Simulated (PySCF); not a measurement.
# C6H4FNO2: geometry, infrared bands, NMR shifts, spin-spin couplings and electronic excitations, part 2 of 2

tblite 0.8.0 and PySCF 2.14.0. Atoms count from 0. Earlier steps stand in the parts before.

## Step 7: Ultraviolet spectrum: CAM-B3LYP/def2-SVPD

The job: settings as JSON, then the geometry in Å.

```
{"job": {"kind": "uv", "xc": "CAM-B3LYP", "basis": "def2-SVPD", "ip": true}, "charge": 0, "multiplicity": 1}
O      2.838412     1.339481    -0.387083
N      2.382819     0.232778    -0.203052
O      3.034698    -0.780890    -0.086794
C      0.924924     0.110354    -0.109500
C      0.365604    -1.147010     0.101563
C     -1.015127    -1.261200     0.198634
C     -1.796498    -0.114388     0.082818
F     -3.113258    -0.224461     0.181836
C     -1.237819     1.143149    -0.132234
C      0.143133     1.255949    -0.230160
H      1.022369    -2.012768     0.186085
H     -1.499793    -2.224634     0.363821
H     -1.891109     2.012869    -0.217834
H      0.631725     2.216162    -0.395709
```

With the program's defaults for keys left out, this is: TDDFT CAM-B3LYP/def2-SVPD, vertical, gas phase, core orbitals frozen in the response.

The program printed:

```text
coarse grid: 13320 points
cycle   1  E = -535.0044664205  dE =  2.468e+00  |g| = 1.254e+00  |ddm| = 1.272e+01
cycle   2  E = -534.6712131271  dE =  3.333e-01  |g| = 1.947e+00  |ddm| = 4.654e+00
cycle   3  E = -535.2999896010  dE = -6.288e-01  |g| = 9.517e-02  |ddm| = 3.259e+00
cycle   4  E = -535.3007347876  dE = -7.452e-04  |g| = 7.893e-02  |ddm| = 4.540e-01
cycle   5  E = -535.3022461474  dE = -1.511e-03  |g| = 1.303e-02  |ddm| = 2.130e-01
cycle   6  E = -535.3022922285  dE = -4.608e-05  |g| = 4.472e-03  |ddm| = 5.914e-02
cycle   7  E = -535.3022983835  dE = -6.155e-06  |g| = 1.584e-03  |ddm| = 1.437e-02
final grid: 133752 points
cycle   8  E = -535.4041624013  dE = -3.465e-05  |g| = 5.206e-03  |ddm| = 2.254e-01
cycle   9  E = -535.4041566834  dE =  5.718e-06  |g| = 7.922e-03  |ddm| = 2.924e-02
cycle  10  E = -535.4041677195  dE = -1.104e-05  |g| = 1.245e-03  |ddm| = 1.378e-02
cycle  11  E = -535.4041680093  dE = -2.899e-07  |g| = 3.762e-04  |ddm| = 2.897e-03
cycle  12  E = -535.4041680373  dE = -2.797e-08  |g| = 1.505e-04  |ddm| = 7.983e-04
cycle  13  E = -535.4041680426  dE = -5.286e-09  |g| = 3.972e-05  |ddm| = 5.303e-04
cycle  14  E = -535.4041680431  dE = -4.952e-10  |g| = 1.904e-05  |ddm| = 1.259e-04
converged SCF energy = -535.4041680431

Static polarisability (au): isotropic 85.605, principal 47.624 94.478 114.713

Singlet excitations
state   eV       nm        f      main configurations
  1   4.1005    302.4   0.00000   H-2->L 0.91, H-2->L+2 0.08
  2   4.5922    270.0   0.00043   H-4->L 0.91
  3   5.0249    246.7   0.00631   H-1->L 0.74, H->L+1 0.22
  4   5.0563    245.2   0.23628   H->L 0.94
  5   6.1187    202.6   0.03281   H->L+1 0.54, H-1->L 0.22, H-3->L 0.15
  6   6.5753    188.6   0.20587   H-3->L 0.79, H->L+1 0.10
  7   6.6869    185.4   0.24102   H-1->L+1 0.76, H->L+2 0.19
  8   7.2215    171.7   0.00000   H-5->L 0.89
  9   7.4706    166.0   0.00005   H-2->L+1 0.97
 10   7.5668    163.9   0.29092   H->L+2 0.73, H-1->L+1 0.19

Triplet excitations (Tamm-Dancoff, eV): 3.4416 3.6051 3.6826 4.1068
Vertical ionisation energy (delta-SCF) = 10.1500 eV
Vertical electron affinity (delta-SCF) = 0.9110 eV
```

Wall time 4.8 min (1 thread of Arm Neoverse V1, shared host); peak memory 1.4 GiB.

The orbitals next to the gap, with their largest atomic shares:

```tsv
orbital	eV	atoms
HOMO−3	-10.84	O0 42 %, O2 42 %, N1 13 %
HOMO−2	-10.45	O2 44 %, O0 44 %, N1 5 %
HOMO−1	-9.75	C8 20 %, C5 20 %, C4 20 %
HOMO	-9.43	C3 22 %, C6 20 %, F7 11 %
LUMO	-1.65	N1 24 %, O2 19 %, O0 19 %
LUMO+1	-0.27	C9 19 %, C4 19 %, C8 18 %
LUMO+2	0.86	C6 16 %, N1 15 %, C3 13 %
```

With each of the 10 states as a Gaussian band of 0.4 eV half-width at 1/e, the curve within the window shown has maxima at 246 nm (ε 9,800), 187 nm (ε 18,000), 164 nm (ε 12,000) L/(mol cm). Beyond the last state computed it falls off for lack of states. The curve at chosen wavelengths:

nm, ε (L/mol/cm) and a bar:
```
      158       6714 ###########
      166      11544 ####################
      174       7611 #############
      182      14681 #########################
      189      17733 ##############################
      197      10316 #################
      205       3735 ######
      213       1386 ##
      221       1656 ###
      229       4281 #######
      236       7531 #############
      244       9755 #################
      252       8878 ###############
      260       6040 ##########
      268       3239 #####
      276       1431 ##
      283        616 #
      291        210 
      299         65 
      307         19 
      315          5 
      323          2 
      330          1 
      338          0 
      346          0 
      354          0
```

Ground-state properties from the same run:

```tsv
property	computed
dipole moment (D)	3.24
polarisability (Å³)	12.69
HOMO–LUMO gap (eV)	7.77
−ε(HOMO) (eV)	9.43
```

## Step 8: Shielding tensors: HF/pcSseg-1

Same as in step 7 but for these lines:

```diff
@@ -1,2 +1,2 @@
-{"job": {"kind": "uv", "xc": "CAM-B3LYP", "basis": "def2-SVPD", "ip": true}, "charge": 0, "multiplicity": 1}
+{"job": {"kind": "nmr", "xc": "HF", "basis": "pcSseg-1", "pop": false}, "charge": 0, "multiplicity": 1}
 O      2.838412     1.339481    -0.387083
```

With the program's defaults for keys left out, this is: GIAO HF/pcSseg-1 NMR shielding, non-relativistic, gas phase.

The program printed:

```text
final grid: 133752 points
cycle   1  E = -532.6000287146  dE =  3.289e+00  |g| = 1.249e+00  |ddm| = 3.882e+00
cycle   2  E = -532.7724606309  dE = -1.724e-01  |g| = 9.966e-01  |ddm| = 1.347e+00
cycle   3  E = -532.9351747968  dE = -1.627e-01  |g| = 1.051e-01  |ddm| = 6.510e-01
cycle   4  E = -532.9388731760  dE = -3.698e-03  |g| = 4.288e-02  |ddm| = 1.806e-01
cycle   5  E = -532.9394393909  dE = -5.662e-04  |g| = 1.303e-02  |ddm| = 5.521e-02
cycle   6  E = -532.9395036147  dE = -6.422e-05  |g| = 3.732e-03  |ddm| = 2.099e-02
cycle   7  E = -532.9395133619  dE = -9.747e-06  |g| = 1.297e-03  |ddm| = 9.560e-03
cycle   8  E = -532.9395143178  dE = -9.559e-07  |g| = 3.553e-04  |ddm| = 2.832e-03
cycle   9  E = -532.9395144117  dE = -9.385e-08  |g| = 1.314e-04  |ddm| = 8.454e-04
cycle  10  E = -532.9395144221  dE = -1.043e-08  |g| = 5.530e-05  |ddm| = 2.323e-04
cycle  11  E = -532.9395144247  dE = -2.609e-09  |g| = 2.278e-05  |ddm| = 1.263e-04
cycle  12  E = -532.9395144252  dE = -4.588e-10  |g| = 1.237e-05  |ddm| = 5.048e-05
converged SCF energy = -532.9395144252

GIAO shielding tensors (ppm)
atom      isotropic    diamagn.    paramagn.     s11        s22        s33       span
  0 O     -303.403     396.378    -699.781   -638.124   -495.337    223.252    861.376
  1 N     -203.383     311.156    -514.539   -408.667   -291.734     90.251    498.918
  2 O     -303.695     396.437    -700.132   -638.778   -495.560    223.253    862.032
  3 C       43.925     256.668    -212.743    -39.378     47.075    124.078    163.456
  4 C       51.900     252.925    -201.025    -49.883     18.769    186.814    236.697
  5 C       71.268     257.087    -185.820    -16.886     54.052    176.636    193.522
  6 C       15.835     252.778    -236.943   -102.215     43.100    106.620    208.834
  7 F      327.541     477.853    -150.312    249.411    324.339    408.873    159.463
  8 C       71.322     257.163    -185.841    -16.736     53.994    176.708    193.444
  9 C       51.903     252.954    -201.052    -49.867     18.738    186.837    236.704
 10 H       22.533      29.490      -6.957     18.062     23.429     26.109      8.047
 11 H       24.255      29.206      -4.951     19.814     25.777     27.175      7.361
 12 H       24.251      29.110      -4.858     19.816     25.778     27.161      7.345
 13 H       22.534      29.441      -6.907     18.058     23.429     26.114      8.056
```

It took 13 s on 1 thread of Arm Neoverse V1, shared host; peak memory 1.1 GiB.

Key values: δ C6 175.0, C3 146.9, C4 138.9, C5 119.6, H10 9.15, H11 7.43 ppm (means over like atoms).

## Step 9: Run by run: NMR shifts

Shifts (ppm) of some atoms, chosen among heavy atoms and hydrogens apart, means over like atoms, with basis size and wall time (the measured row can stand on another reference than the computed rows):

```tsv
run	C4	C5	H10	H11	O0	N1	F7	functions	time
PBE0/pcSseg-1	133.1	120.7	8.58	7.24	614.8	391.1	-97.4	190	24 s
HF/pcSseg-1	138.9	119.6	9.15	7.43	636.9	469.1	-81.2	190	13 s
measured	–	–	–	–	–	–	-102.7	–	–
```

Measured: G. Saielli, R. Bini, A. Bagno, Computational 19F NMR. 2. Organic compounds, RSC Adv. 2014, ESI (exp. from Berger-Braun-Kalinowski 1994 and Everett 1995).

## Step 10: Outcome

| quantity | value |
| --- | --- |
| strongest single infrared mode (GFN2-xTB) | 1337 cm⁻¹, 466 km/mol |
| zero-point energy (GFN2-xTB) | 57.6 kcal/mol |
| point group | C2v |
| rotational constants (main isotopes) | 3.99, 0.81, 0.67 GHz |
| ¹³C shifts against TMS (PBE0/pcSseg-1) | 174.4, 147.8, 133.1, 120.7 ppm |
| ¹H shifts against TMS (PBE0/pcSseg-1) | 8.58, 7.24 ppm |
| ¹⁷O shifts against H2O (PBE0/pcSseg-1) | 614.8 ppm |
| ¹⁵N shifts against NH3 (PBE0/pcSseg-1) | 391.1 ppm |
| ¹⁹F shifts against CFCl3 (PBE0/pcSseg-1) | -97.4 ppm |
| measured, and computed on the same scale | C6 δ 166.5, 174.4; F7 δ -102.7, -97.4 ppm |
| largest coupling (B3LYP/pcJ-1) | ¹J(C,F) C6–F7, -328.6 Hz |
| lowest singlet (CAM-B3LYP/def2-SVPD) | 4.10 eV (302 nm), f = 0.000 |
| brightest single state of those computed | state 10, 7.57 eV, f = 0.291 |
| lowest triplet | 3.44 eV |
| vertical ionisation energy (ΔSCF) | 10.15 eV |
| vertical electron affinity (ΔSCF) | 0.91 eV |
| range of the shift of N1 | 391.1 to 469.1 ppm |

In words: With GFN2-xTB: The optimisation took 19 steps and gained 0.991 eV; among the bonded pairs, N1–O2 changed most, from 1.410 to 1.211 Å. No mode is imaginary among the 36: a minimum at this level. The strongest single mode, at 1337 cm⁻¹, has its largest shares on N1, O0 and O2 (the list is cut at 3 atoms). GFN2-xTB is a fitted tight-binding method: band positions and strengths are rough. Its intensities can rank the bands wrongly. At PBE0/pcSseg-1: The largest span, 835 ppm, is at O0, O2, where the paramagnetic term is -678 ppm. The one measured ¹⁹F shift is missed by +5.3 ppm (computed less measured, unscaled). Vibration, temperature and solvent are missing from the calculation, and it holds one conformer, so part of the miss against the measured shifts is not the functional's. Of the pairs computed, C6–F7 couples most strongly (-328.6 Hz; Fermi contact -309.8 Hz). Couplings across rotatable bonds belong to this one conformer; where others are populated, the observed values are averages. The lowest singlet, at 4.10 eV, is HOMO−2→LUMO 0.91, HOMO−2→LUMO+2 0.08 and is dark; of the 10 states computed, the strongest absorption comes from state 10 at 7.57 eV (the last computed, so partners may be missing). The lowest triplet lies 0.66 eV below the lowest singlet (triplets in Tamm-Dancoff, singlets in full TDDFT). The orbital energy would give 9.43 eV for ionisation, ΔSCF gives 10.15 eV. In ppm, N1 moves most: its shift spreads over 78.0 ppm, from 391.1 (PBE0/pcSseg-1) to 469.1 (HF/pcSseg-1).
